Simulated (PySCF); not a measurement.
# One shape, several levels: BeH2 (SMILES [H][Be][H])

Aim: a comparison of 6 runs (B2PLYP/def2-SVP, B3LYP/def2-SVP, PBE/def2-SVP, PBE0/def2-SVP, SVWN5/def2-SVP, UCCSD(T)/def2-SVP) of BeH2. The job is set up through a Python script.

Program for the calculation: PySCF 2.14.0.

2 further runs of the same task are left out: 2 set aside as unsound or not needed.

## (1) Starting point

BeH2 has 3 atoms, charge 0, and is taken as a singlet. As SMILES, `[H][Be][H]`. The Be1–H2 distance was set to 2.303 Å, away from the relaxed value. At this shape a bond of the SMILES string is far longer than usual.

Bond lengths: Be1–H3 1.279 Å.

## (2) A single-point energy at B2PLYP/def2-SVP (run 1)

Contents of calc.py:

```python
from pyscf import gto, dft, mp

mol = gto.M(
    atom='''
Be   0.013032   0.017351  -1.023319
H   -0.018180  -0.022770   1.279120
H    0.032902   0.041081  -2.302389
''',
    charge=0,
    max_memory=1860,
    basis='def2-svp',
    verbose=3,
)

mf = dft.RKS(mol, xc='0.53*HF + 0.47*B88, 0.73*LYP')
mf.grids.level = 5
mf.conv_tol = 1e-10
mf.kernel()
if not mf.converged:
    mf = mf.newton().run(mf.mo_coeff, mf.mo_occ)

pt = mp.MP2(mf).run()
e_final = mf.e_tot + 0.27 * pt.e_corr
print('PT2 part  %.8f' % (0.27 * pt.e_corr))
print('Final energy', e_final)
```

On the command line:

```bash
OMP_NUM_THREADS=1 python calc.py
```

Output:

```text
converged SCF energy = -15.7543988048737
E(RMP2) = -15.8175993808095  E_corr = -0.0632005759357605
E(SCS-RMP2) = -15.8293110713544  E_corr = -0.0749122664806363
PT2 part  -0.01706416
Final energy -15.771462960376391
```

Wall time 1.4 s (1 thread of Arm Neoverse V1, shared host); peak memory 0.17 GiB.

## (3) A single-point energy at B3LYP/def2-SVP (run 2)

Contents of calc.py:

```python
from pyscf import gto, dft

mol = gto.M(
    atom='''
Be     0.024627     0.032789    -1.933793
H     -0.034355    -0.043029     2.417186
H      0.062176     0.077632    -4.350885
''',
    verbose=4,
    max_memory=1860,
    basis='def2-svp',
    unit='bohr',
)

myscf = dft.RKS(mol, xc='b3lyp')
myscf.conv_tol = 1e-10
myscf.grids.level = 5
myscf.kernel()
if not myscf.converged:
    myscf = myscf.newton().run(myscf.mo_coeff, myscf.mo_occ)

etot = myscf.e_tot
print('Final energy', etot)
```

On the command line:

```bash
OMP_NUM_THREADS=1 python calc.py
```

Output:

```text
PySCF version 2.14.0

[... 67 lines left out ...]
converged SCF energy = -15.8139027209014
Final energy -15.813902720901401
```

It took 1.5 s on 1 thread of Arm Neoverse V1, shared host; peak memory 0.17 GiB.

Runs 3 to 5 aren't shown in full; the table further down has their settings and results.

## (4) A single-point energy at UCCSD(T)/def2-SVP (run 6)

Contents of start.xyz:

```xyz
3

Be     0.013032     0.017351    -1.023319
H     -0.018180    -0.022770     1.279120
H      0.032902     0.041081    -2.302389
```

Contents of input.py:

```python
from pyscf import gto, scf, cc

system = gto.Mole()
system.atom = 'start.xyz'
system.spin = 0
system.charge = 0
system.verbose = 3
system.max_memory = 1860
system.basis = 'def2-svp'
system.build()

mf = scf.UHF(system)
mf.conv_tol = 1e-10
mf.kernel()
if not mf.converged:
    mf = mf.newton().run(mf.mo_coeff, mf.mo_occ)
for _ in range(3):
    mo, _, stable, _ = mf.stability(return_status=True)
    if stable:
        break
    mf.kernel(mf.make_rdm1(mo, mf.mo_occ))

mycc = cc.CCSD(mf)
mycc.kernel()
e_t = mycc.ccsd_t()
e_tot = mycc.e_tot + e_t
print('E = %.10f Eh' % e_tot)
```

On the command line:

```bash
OMP_NUM_THREADS=1 python input.py
```

Output:

```text
converged SCF energy = -15.6557596949205  <S^2> = 3.627747e-10  2S+1 = 1
<class 'pyscf.scf.uhf.UHF'> wavefunction has an internal instability
converged SCF energy = -15.6603080198999  <S^2> = 0.36956659  2S+1 = 1.5742511
<class 'pyscf.scf.uhf.UHF'> wavefunction is stable in the internal stability analysis
E(UCCSD) = -15.725839644541  E_corr = -0.06553162464111192
UCCSD(T) correction = -0.000690545381711667
E = -15.7265301899 Eh
```

Run time: 1.1 s. Hardware: 1 thread of Arm Neoverse V1, shared host; peak memory 0.12 GiB.

## (5) Overview of the runs

```csv
run,level,frozen core orbitals,integration grid,energy (Eh),dipole moment (D) of the reference,HOMO energy (eV),LUMO energy (eV),wall time
1,B2PLYP/def2-SVP,0,5,-15.771463,1.91,-7.95,-0.31,1.4 s
2,B3LYP/def2-SVP,–,5,-15.813903,1.74,-6.90,-1.56,1.5 s
3,PBE/def2-SVP,–,5,-15.759500,1.63,-6.05,-2.16,1.3 s
4,PBE0/def2-SVP,–,5,-15.765818,1.77,-7.08,-1.36,1.3 s
5,SVWN5/def2-SVP,–,5,-15.555293,1.57,-6.05,-2.31,1.2 s
6,UCCSD(T)/def2-SVP,0,–,-15.726530,1.28,-8.92,1.23,1.1 s
```

## (6) Summary of results

```
                                    quantity         value
                         run 6: total energy  -15.72653 Eh
 run 6: dipole moment (Hartree–Fock density)        1.28 D
  run 6: HOMO energy (Hartree–Fock orbitals)      -8.92 eV
  run 6: LUMO energy (Hartree–Fock orbitals)       1.23 eV
run 6: HOMO–LUMO gap (Hartree–Fock orbitals)      10.14 eV
                   run 6: correlation energy     -66.2 mEh
                       run 6: (T) correction     -0.69 mEh
    run 6: ⟨S²⟩ of the reference determinant         0.370
                        run 6: T1 diagnostic         0.098
```

In words: Over runs 1, 2, 3, 4, 5 the dipole moment (its size) runs from 1.57 D (SVWN5/def2-SVP) to 1.91 D (B2PLYP/def2-SVP). A double hybrid's value is that of its SCF part. Over runs 1, 2, 3, 4, 5 the HOMO–LUMO gap runs from 3.73 eV (SVWN5/def2-SVP) to 7.64 eV (B2PLYP/def2-SVP). Totals of different functionals can't be ranked against each other. In runs 1, 2, 3, 4, 5 a closed-shell determinant meets a far-stretched bond, which it describes badly. Spin contamination of the reference: run 6 ⟨S²⟩ = 0.37. All runs together took 7.7 s, the longest 1.5 s.
